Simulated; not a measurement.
**Li4Pt3: what a guessed cell relaxes into**

Method: DFT PBE, scalar-relativistic, plane waves, PAW.

**1. The system as given**

It takes space group Im-3m (No. 229, cubic). The conventional cell has a = 5.866 Å, b = 5.866 Å, c = 5.866 Å, α = 90.00°, β = 90.00°, γ = 90.00°. Li (site symmetry -3m) is surrounded by 6 Pt at 2.54 Å. Pt (site symmetry 4/mmm) has 8 Li at 2.54 Å as nearest neighbours.

Structure file:

```
CELL_PARAMETERS angstrom
-2.93280 2.93280 2.93280
2.93280 -2.93280 2.93280
2.93280 2.93280 -2.93280
ATOMIC_POSITIONS crystal
Li 0.50000 0.50000 0.50000
Li 0.00000 0.00000 0.50000
Li 0.00000 0.50000 0.00000
Li 0.50000 0.00000 0.00000
Pt 0.00000 0.50000 0.50000
Pt 0.50000 0.00000 0.50000
Pt 0.50000 0.50000 0.00000
```

The cell is invented: random cell by space group and Wyckoff sites (Im-3m, No. 229). The dimensions are guesses.

**2. The guess as it stands, on a coarse mesh**

The input, input.yaml:

```yaml
crystal:
  lattice:
    - [-2.93280188, 2.93280188, 2.93280188]
    - [2.93280188, -2.93280188, 2.93280188]
    - [2.93280188, 2.93280188, -2.93280188]
  atoms:
    - { symbol: Li, position: [0.5, 0.5, 0.5] }
    - { symbol: Li, position: [0.0, 0.0, 0.5] }
    - { symbol: Li, position: [0.0, 0.5, 0.0] }
    - { symbol: Li, position: [0.5, 0.0, 0.0] }
    - { symbol: Pt, position: [0.0, 0.5, 0.5] }
    - { symbol: Pt, position: [0.5, 0.0, 0.5] }
    - { symbol: Pt, position: [0.5, 0.5, 0.0] }
basis:
  ecutwfc: 420
kpoints:
  mp_grid: { grid: [4, 4, 4] }
hamiltonian:
  xc: pbe
scf:
  occupations: { method: gaussian, width: 0.1 }
  lower_state_search: "off"
output:
  forces: true
  stress: true
  eigenvalues: true
```

Launch:

```bash
dft run input.yaml --threads 1 --pin off --max-ram 2048MiB --backend cpu --events-out ev --progress --plain --runs-dir out
```

**Question.** How long does this run take on 1 thread of Intel Xeon 6975P-C (Granite Rapids), shared host, and how much memory does it need?

About 1.2 s, with a peak of 0.5 GiB.
